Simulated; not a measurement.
Crystal: WAu.

```
W Au
1.0
     0.00000    2.74798    2.74798
     2.74798    0.00000    2.74798
     2.74798    2.74798    0.00000
W Au
1 1
Direct
  0.00000 0.00000 0.00000
  0.75000 0.75000 0.75000
```

The cell was built by a generator and needn't be a form met in nature.

Program: an electronic-structure code. Alike in all runs: potentials or basis built-in PAW; cell as given.

**Question.** Order these runs on this cell by their pressure, lowest first.
A. level PBE; spin off; k mesh 8 × 8 × 8; cutoff (eV) 420; smearing gaussian 0.028 eV
B. level LDA; spin SOC, no magnetisation; k mesh 6 × 6 × 6; cutoff (eV) 420; smearing fermi-dirac 0.05 eV; points for each segment of the path 14
C. level r2SCAN; spin SOC, no magnetisation; k mesh 6 × 6 × 6; cutoff (eV) 500; smearing fermi-dirac 0.05 eV; points for each segment of the path 14
D. level BLYP; spin off; k mesh 8 × 8 × 8; cutoff (eV) 420; smearing fermi-dirac 0.05 eV; points for each segment of the path 14
E. level PBEsol; spin SOC, no magnetisation; k mesh 6 × 6 × 6; cutoff (eV) 420; smearing fermi-dirac 0.05 eV; points for each segment of the path 14

**Answer.** B (21.7 GPa), E (25.5 GPa), C (28.5 GPa), A (32.7 GPa), D (40.7 GPa).

Caveats: the PAW data sets come from PBE, with cores solved anew for the run's functional, which leaves a small shift of forces and pressure (some runs); the pressure on the cell as given is tens of GPa (some runs); so large a pressure means that the cell lies far from this level's equilibrium, or that cutoff or potentials fall short (some runs); the potentials were made for another functional, which shifts forces and pressure (some runs).

Not every run made on this cell is shown here.

Wall-clock times with 2 atoms in the input: PBE single point, 0.53 s; BLYP band structure, 4 s; LDA band structure with spin-orbit coupling, 14 s; PBEsol band structure with spin-orbit coupling, 24 s; r2SCAN band structure with spin-orbit coupling, 38 s. They ran on 2 threads of AMD EPYC 9R45 (Zen 5) or Arm Neoverse V2. The times give a sense of scale, and aren't a controlled comparison. The hosts were shared with other jobs. The program was a development build.
